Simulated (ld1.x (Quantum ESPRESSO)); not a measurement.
# Potentials for Sc that differ in a few settings

Aim: generate and test one potential in full, then change a few of its settings and see what happens to hardness, ghosts and transferability.

Program: ld1.x (Quantum ESPRESSO) 7.5. Reference atom: PBE, scalar-relativistic, spherical and spin-unpolarised. All values are calculated.

1 further run of the same task is left out (it didn't finish).

## Step 1: The atom and the settings

Typed settings, in words:

```json
{
 "element": "scandium (Sc, Z = 21)",
 "type": "PAW",
 "frozen core": "[Ne]",
 "valence charge": "11",
 "reference configuration": "3s2 3p6 3d1 4s2 4p0",
 "partial waves": "3s (bound): rcut 1.40, rcutus 1.80 bohr; 4s (bound): rcut 1.40, rcutus 1.80 bohr; 3p (bound): rcut 1.60, rcutus 2.10 bohr; 4p (bound, empty): rcut 1.60, rcutus 2.10 bohr; 3d (bound): rcut 1.20, rcutus 1.40 bohr; 3d channel at 1 Ry: rcut 1.20, rcutus 1.40 bohr; 4f channel at -0.05 Ry: rcut 1.15, rcutus 1.45 bohr",
 "local potential": "all-electron potential smoothed inside 1.10 bohr (lloc = -1)",
 "core correction": "Bessel-smoothed model core inside 1.15 bohr",
 "augmentation charge": "BESSEL, radius 0.95 bohr"
}
```

## Step 2: The first potential

Input file Sc.in:

```
 &input
   title='Sc', zed=21., rel=1, dft='PBE', iswitch=3,
   config='[Ar] 3d1 4s2 4p0 4f-2',
   nld=4, rlderiv=2.30, eminld=-6.0, emaxld=5.0, deld=0.02
 /
 &inputp
   pseudotype=3, lpaw=.true., tm=.true., lloc=-1, rcloc=1.10,
   nlcc=.true., new_core_ps=.true., rcore=1.15,
   which_augfun='BESSEL', rmatch_augfun=0.95,
   file_pseudopw='Sc.UPF', file_wfcaegen='ae.wfc', file_wfcncgen='nc.wfc', file_beta='beta', file_chi='chi', file_wfcusgen='us.wfc'
 /
7
3S  1  0   2.00   0.00  1.40  1.80  0.0
4S  2  0   2.00   0.00  1.40  1.80  0.0
3P  2  1   6.00   0.00  1.60  2.10  0.0
4P  3  1   0.00   0.00  1.60  2.10  0.0
3D  3  2   1.00   0.00  1.20  1.40  0.0
3D  3  2   0.00   1.00  1.20  1.40  0.0
4F  4  3  -2.00  -0.05  1.15  1.45  0.0
 &test
   configts(1)='3s2 3p6 3d1 4s2 4p0'
 /
```

The run is started by

```console
$ ld1.x < Sc.in > Sc.out
```

Output in Sc.out (without the banner and most projector matrices):

```text
     Program LD1 v.7.5

     !!!!!!!!!!!!!!!!!!! WARNING !!!!!!!!!!!!!!!!!!!!!!!
     Message from routine ld1_readin:
     US requires at least two energies per channel 4F
     !!!!!!!!!!!!!!!!!!!!!!!!!!!!!!!!!!!!!!!!!!!!!!!!!!!
     --------------------------- All-electron run ----------------------------

     Sc
     scalar relativistic calculation

     atomic number is 21.00
     dft =PBE   lsd =0 sic =0 latt =0  beta=0.20 tr2=1.0E-14
     Exchange-correlation= PBE
                           (   1   4   3   4   0   0   0)
     mesh =1173 r(mesh) = 100.03074 a.u. xmin = -7.00 dx = 0.01250
     1 Ry =  13.60569312 eV, c = 137.03599908

     n l     nl                  e(Ry)          e(Ha)          e(eV)
     1 0     1S 1( 2.00)      -323.1935      -161.5967     -4397.2714
     2 0     2S 1( 2.00)       -34.8626       -17.4313      -474.3293
     2 1     2P 1( 6.00)       -28.5366       -14.2683      -388.2602
     3 0     3S 1( 2.00)        -4.0453        -2.0226       -55.0389
     3 1     3P 1( 6.00)        -2.4714        -1.2357       -33.6245
     3 2     3D 1( 1.00)        -0.2376        -0.1188        -3.2333
     4 0     4S 1( 2.00)        -0.3074        -0.1537        -4.1829
     4 1     4P 1( 0.00)        -0.1078        -0.0539        -1.4672

     final scf error:  6.8E-15 reached in  24 iterations

     Etot =   -1528.114898 Ry,    -764.057449 Ha,  -20791.062353 eV

     Ekin =    1539.719939 Ry,     769.859969 Ha,   20948.956985 eV
     Encl =   -3630.004249 Ry,   -1815.002125 Ha,  -49388.723849 eV
     Eh   =     639.917212 Ry,     319.958606 Ha,    8706.517205 eV
     Exc  =     -77.747799 Ry,     -38.873899 Ha,   -1057.812693 eV

     normalization and overlap integrals

     s(1S/1S) =  1.000000  <r> =   0.0730  <r2> =    0.0072  r(max) =   0.0476
     s(2S/2S) =  1.000000  <r> =   0.3435  <r2> =    0.1396  r(max) =   0.2845
     s(2P/2P) =  1.000000  <r> =   0.3077  <r2> =    0.1170  r(max) =   0.2329
     s(3S/3S) =  1.000000  <r> =   1.0748  <r2> =    1.3329  r(max) =   0.9213
     s(3P/3P) =  1.000000  <r> =   1.1685  <r2> =    1.6103  r(max) =   0.9685
     s(3D/3D) =  1.000000  <r> =   1.8688  <r2> =    4.8199  r(max) =   1.0974
     s(4S/4S) =  1.000000  <r> =   3.7207  <r2> =   15.9307  r(max) =   3.1361
     s(4P/4P) =  1.000000  <r> =   5.0669  <r2> =   30.1083  r(max) =   4.0268

     ------------------------ End of All-electron run ------------------------

     --------------------- Generating PAW atomic setup --------------------

      Generating local potential from pseudized AE potential:
      Matching radius rcloc =   1.1000

      Local pseudo, rcloc= 1.111 Estimated cut-off energy=    19.78 Ry

      Computing core charge for nlcc:

       r > 1.15 : true rho core
      Core charge pseudized with two Bessel functions
      Integrated core pseudo-charge :   0.22
      Wfc-us  3S rcutus= 1.787  Estimated cut-off energy=    16.97 Ry
      Wfc-us  4S rcutus= 1.787  Estimated cut-off energy=    34.70 Ry
      Wfc-us  3P rcutus= 2.076  Estimated cut-off energy=    19.78 Ry
      Wfc-us  4P rcutus= 2.076  Estimated cut-off energy=    37.42 Ry
      Wfc-us  3D rcutus= 1.392  Estimated cut-off energy=    58.01 Ry
      Wfc-us  3D rcutus= 1.392  Estimated cut-off energy=    62.90 Ry
      Wfc-us  4F rcutus= 1.463  Estimated cut-off energy=    65.20 Ry

     Required augmentation: BESSEL   radius:    0.950000
     Suggested rho cutoff for augmentation: 169.00 Ry

     Estimated PAW energy = -156.626107 Ryd

     The PAW screened D coefficients
     7.32654     3.94953     0.00000     0.00000     0.00000     0.00000
     0.00000
     3.94953     1.80427     0.00000     0.00000     0.00000     0.00000
     0.00000
     0.00000     0.00000    -0.68864     0.73033     0.00000     0.00000
     0.00000
     0.00000     0.00000     0.73033     0.36896     0.00000     0.00000
     0.00000
     0.00000     0.00000     0.00000     0.00000    -0.40394    -0.31402
     0.00000
     0.00000     0.00000     0.00000     0.00000    -0.31402    -0.22886
     0.00000
     0.00000     0.00000     0.00000     0.00000     0.00000     0.00000
    -0.01301

     The PAW descreened D coefficients (US)
     2.49955    -0.58344     0.00000     0.00000     0.00000     0.00000
     0.00000
    -0.58344    -0.76345     0.00000     0.00000     0.00000     0.00000
     0.00000
     0.00000     0.00000     8.59030    -1.27292     0.00000     0.00000
     0.00000
     0.00000     0.00000    -1.27292    -1.92891     0.00000     0.00000
     0.00000
     0.00000     0.00000     0.00000     0.00000     1.66447     1.60550
     0.00000
     0.00000     0.00000     0.00000     0.00000     1.60550     1.54217
     0.00000
     0.00000     0.00000     0.00000     0.00000     0.00000     0.00000
    -0.09378

     ------------------- End of pseudopotential generation -------------------

     [... the all-electron block is printed once more ...]


     Computing logarithmic derivative in   2.30884
     Computing logarithmic derivative in   2.30884
     Computing the partial wave expansion
     R is outside the sphere for l=    0 j= 0.00
     R is outside the sphere for l=    0 j= 0.00
     R is outside the sphere for l=    1 j= 0.00
     R is outside the sphere for l=    1 j= 0.00
     R is outside the sphere for l=    2 j= 0.00
     R is outside the sphere for l=    2 j= 0.00
     R is outside the sphere for l=    3 j= 0.00

     ---------------------- Testing the pseudopotential ----------------------

     Sc
     scalar relativistic calculation

     atomic number is 21.00   valence charge is 11.00
     dft = SLA  PW   PBX  PBC   lsd =0 sic =0 latt =0  beta=0.20 tr2=1.0E-14
     mesh =1173 r(mesh) = 100.03074 xmin = -7.00 dx = 0.01250

     n l     nl             e AE (Ry)        e PS (Ry)    De AE-PS (Ry)
     1 0     3S   1( 2.00)       -4.04529       -4.04525       -0.00003
     2 1     3P   1( 6.00)       -2.47136       -2.47132       -0.00004
     3 2     3D   1( 1.00)       -0.23765       -0.23762       -0.00002
     2 0     4S   1( 2.00)       -0.30744       -0.30744       -0.00000
     3 1     4P   1( 0.00)       -0.10784       -0.10784       -0.00000

     eps = 8.9E-15  iter =  8

     Etot =   -1528.114898 Ry,    -764.057449 Ha,  -20791.062353 eV
     Etotps =  -156.626070 Ry,     -78.313035 Ha,   -2131.006238 eV

     Ekin =     111.401521 Ry,      55.700761 Ha,    1515.694915 eV
     Encl =    -263.422554 Ry,    -131.711277 Ha,   -3584.046428 eV
     Ehrt =      73.142857 Ry,      36.571429 Ha,     995.159273 eV
     Ecxc =     -77.747895 Ry,     -38.873947 Ha,   -1057.813998 eV
     (Ecc =      -0.187654 Ry,      -0.093827 Ha,      -2.553168 eV)

     ---------------------- End of pseudopotential test ----------------------
```

Run time: 1.1 s. Hardware: 1 thread, shared host. This counts the later configuration tests of the new file too.

All-electron and pseudo partial waves u(r) = r·R(r), from the program's wave files:

```csv
r (bohr),4p AE,4p PS,3s AE,3s PS
0.105,-0.0791,0.0170,-0.0654,0.2298
0.210,-0.1012,0.0652,-0.5434,0.4488
0.315,-0.0494,0.1369,-0.4190,0.6473
0.420,0.0267,0.2208,-0.0165,0.8167
0.525,0.0964,0.3036,0.4053,0.9506
0.630,0.1469,0.3729,0.7349,1.0453
0.735,0.1755,0.4184,0.9472,1.0994
0.840,0.1838,0.4340,1.0524,1.1143
0.945,0.1753,0.4184,1.0748,1.0938
1.050,0.1543,0.3744,1.0399,1.0434
1.155,0.1244,0.3090,0.9695,0.9702
1.260,0.0887,0.2307,0.8799,0.8818
1.365,0.0496,0.1485,0.7829,0.7856
1.470,0.0090,0.0700,0.6861,0.6883
1.575,-0.0320,0.0002,0.5942,0.5952
1.680,-0.0722,-0.0586,0.5097,0.5099
1.785,-0.1112,-0.1071,0.4340,0.4340
1.890,-0.1484,-0.1478,0.3673,0.3673
1.995,-0.1836,-0.1836,0.3093,0.3093
2.100,-0.2167,-0.2167,0.2593,0.2593
2.205,-0.2476,-0.2476,0.2167,0.2167
2.310,-0.2763,-0.2763,0.1805,0.1805
2.415,-0.3028,-0.3028,0.1500,0.1500
2.520,-0.3272,-0.3272,0.1245,0.1245
2.625,-0.3496,-0.3496,0.1031,0.1031
2.730,-0.3699,-0.3699,0.0852,0.0852
```

## Step 3: Configuration tests

Input file Sc.test.in:

```
 &input
   title='Sc', zed=21., rel=1, dft='PBE', iswitch=2,
   config='[Ar] 3d1 4s2 4p0 4f-2'
 /
 &test
   file_pseudo='Sc.UPF', nconf=8,
   configts(1)='3s2 3p6 3d1 4s2 4p0',
   configts(2)='3s2 3p6 3d1 4s1 4p0',
   configts(3)='3s2 3p6 3d1 4s0 4p0',
   configts(4)='3s2 3p6 3d0 4s0 4p0',
   configts(5)='3s2 3p6 3d1 4s1 4p1',
   configts(6)='3s2 3p6 3d2 4s0 4p0',
   configts(7)='3s2 3p5 3d1 4s2 4p0',
   configts(8)='3s1 3p6 3d1 4s2 4p0'
 /
```

The run is started by

```console
$ ld1.x < Sc.test.in > Sc.test.out
```

Sc.test.out, the pseudopotential blocks:

```text
     ---------------------- Testing the pseudopotential ----------------------

     Sc
     scalar relativistic calculation

     atomic number is 21.00   valence charge is 11.00
     dft =SLA  PW   PBX  PBC   lsd =0 sic =0 latt =0  beta=0.20 tr2=1.0E-14
     mesh =1173 r(mesh) = 100.03074 xmin = -7.00 dx = 0.01250

     n l     nl             e AE (Ry)        e PS (Ry)    De AE-PS (Ry)
     1 0     3S   1( 2.00)       -4.04529       -4.04525       -0.00003
     2 1     3P   1( 6.00)       -2.47136       -2.47132       -0.00004
     3 2     3D   1( 1.00)       -0.23765       -0.23762       -0.00002
     2 0     4S   1( 2.00)       -0.30744       -0.30744       -0.00000
     3 1     4P   1( 0.00)       -0.10784       -0.10784       -0.00000

     eps = 9.2E-15  iter =  8

     Etot =   -1528.114898 Ry,    -764.057449 Ha,  -20791.062354 eV
     Etotps =  -156.626070 Ry,     -78.313035 Ha,   -2131.006238 eV

     Ekin =     111.401521 Ry,      55.700761 Ha,    1515.694915 eV
     Encl =    -263.422554 Ry,    -131.711277 Ha,   -3584.046428 eV
     Ehrt =      73.142857 Ry,      36.571429 Ha,     995.159273 eV
     Ecxc =     -77.747895 Ry,     -38.873947 Ha,   -1057.813998 eV
     (Ecc =      -0.187654 Ry,      -0.093827 Ha,      -2.553168 eV)

     ---------------------- End of pseudopotential test ----------------------

     ---------------------- Testing the pseudopotential ----------------------

     Sc
     [...]
     n l     nl             e AE (Ry)        e PS (Ry)    De AE-PS (Ry)
     1 0     3S   1( 2.00)       -4.55962       -4.55961       -0.00001
     2 1     3P   1( 6.00)       -2.98553       -2.98563        0.00009
     3 2     3D   1( 1.00)       -0.73259       -0.73258       -0.00001
     2 0     4S   1( 1.00)       -0.71496       -0.71494       -0.00002
     3 1     4P   1( 0.00)       -0.46454       -0.46463        0.00009

     eps = 1.1E-16  iter = 10

     Etot =   -1527.608007 Ry,    -763.804003 Ha,  -20784.165754 eV
     Etotps =  -156.119151 Ry,     -78.059576 Ha,   -2124.109260 eV
     dEtot_ae =       0.506891 Ry
     dEtot_ps =       0.506919 Ry,   Delta E=      -0.000028 Ry

     [...]
     ---------------------- End of pseudopotential test ----------------------

     ---------------------- Testing the pseudopotential ----------------------

     Sc
     [...]
     n l     nl             e AE (Ry)        e PS (Ry)    De AE-PS (Ry)
     1 0     3S   1( 2.00)       -5.17445       -5.17364       -0.00080
     2 1     3P   1( 6.00)       -3.59787       -3.59767       -0.00020
     3 2     3D   1( 1.00)       -1.31651       -1.31611       -0.00040
     2 0     4S   1( 0.00)       -1.16788       -1.16780       -0.00007
     3 1     4P   1( 0.00)       -0.86361       -0.86459        0.00097

     eps = 7.5E-15  iter = 15

     Etot =   -1526.669560 Ry,    -763.334780 Ha,  -20771.397535 eV
     Etotps =  -155.180691 Ry,     -77.590345 Ha,   -2111.340860 eV
     dEtot_ae =       1.445338 Ry
     dEtot_ps =       1.445379 Ry,   Delta E=      -0.000041 Ry

     [...]
     ---------------------- End of pseudopotential test ----------------------
```

5 tests gave no usable energy difference (3s2 3p6 3d0 4s0 4p0; 3s2 3p6 3d1 4s1 4p1; 3s2 3p6 3d2 4s0 4p0; 3s2 3p5 3d1 4s2 4p0; others); the test run stopped with "negative rho".

Excitation and ionisation energies from 3s2 3p6 3d1 4s2 4p0, with the error of the potential.

| valence configuration | charge | ΔE all-electron (eV) | error AE − PS (meV) |
| --- | --- | --- | --- |
| 3s2 3p6 3d1 4s1 4p0 | +1 | 6.897 | -0.4 |
| 3s2 3p6 3d1 4s0 4p0 | +2 | 19.665 | -0.6 |

## Step 4: Does it scatter like the atom?

Taken from the files of the generation run. The phase is arctan(r·u′/u) with u = r·R, unwrapped, with energies in Ry. A pole is an energy at which the radial function vanishes at the test radius. The pseudo phase is shifted by a multiple of π to meet the all-electron one at the reference energy. Levels narrower than the energy grid can be missing from the poles. Left out: p, f, where the overlap operator is not positive , so their phases aren't trusted. The last column is the largest difference on the grid between −1 and +1 Ry.

```tsv
channel	radius (bohr)	reference (Ry)	poles AE	poles PS	window around the reference with phases within 0.05 rad (Ry)	largest difference near zero (rad)
s	2.31	-0.31	-3.92, 4.45	-3.92, 4.46	the whole range	0.000
d	2.31	-0.24	0.34	0.34	the whole range	0.000
```

Phases (rad) along the scan:

```csv
E (Ry),s AE,s PS,d AE,d PS
-6.00,1.360,1.360,1.393,1.393
-5.48,1.339,1.339,1.385,1.385
-4.96,1.303,1.303,1.375,1.375
-4.44,1.173,1.173,1.364,1.364
-3.92,-1.573,-1.573,1.350,1.350
-3.40,-1.748,-1.748,1.332,1.332
-2.88,-1.801,-1.801,1.310,1.310
-2.36,-1.844,-1.844,1.278,1.278
-1.84,-1.893,-1.893,1.230,1.230
-1.32,-1.960,-1.960,1.141,1.141
-0.80,-2.064,-2.064,0.893,0.893
-0.28,-2.254,-2.254,-0.612,-0.612
0.24,-2.665,-2.665,-1.516,-1.516
0.76,-3.451,-3.451,-1.712,-1.712
1.28,-4.073,-4.073,-1.837,-1.837
1.80,-4.354,-4.353,-1.984,-1.984
2.32,-4.494,-4.494,-2.252,-2.252
2.84,-4.577,-4.577,-2.917,-2.916
3.36,-4.633,-4.633,-3.860,-3.859
3.88,-4.675,-4.675,-4.287,-4.286
4.40,-4.709,-4.709,-4.466,-4.465
4.92,-4.739,-4.738,-4.562,-4.562
```

## Step 5: Plane-wave convergence, by spherical Bessel functions

This step uses the generator's waves and projectors in a separate script. Basis: spherical Bessel functions vanishing at 20 bohr, q² up to the cutoff; potential fixed at the reference.

No cutoffs are read. The overlap operator is not positive in p, f (lowest eigenvalue -0.975), so the test is not defined there. The ghost test is not conclusive.

(Part 1 of 2 ends here.)
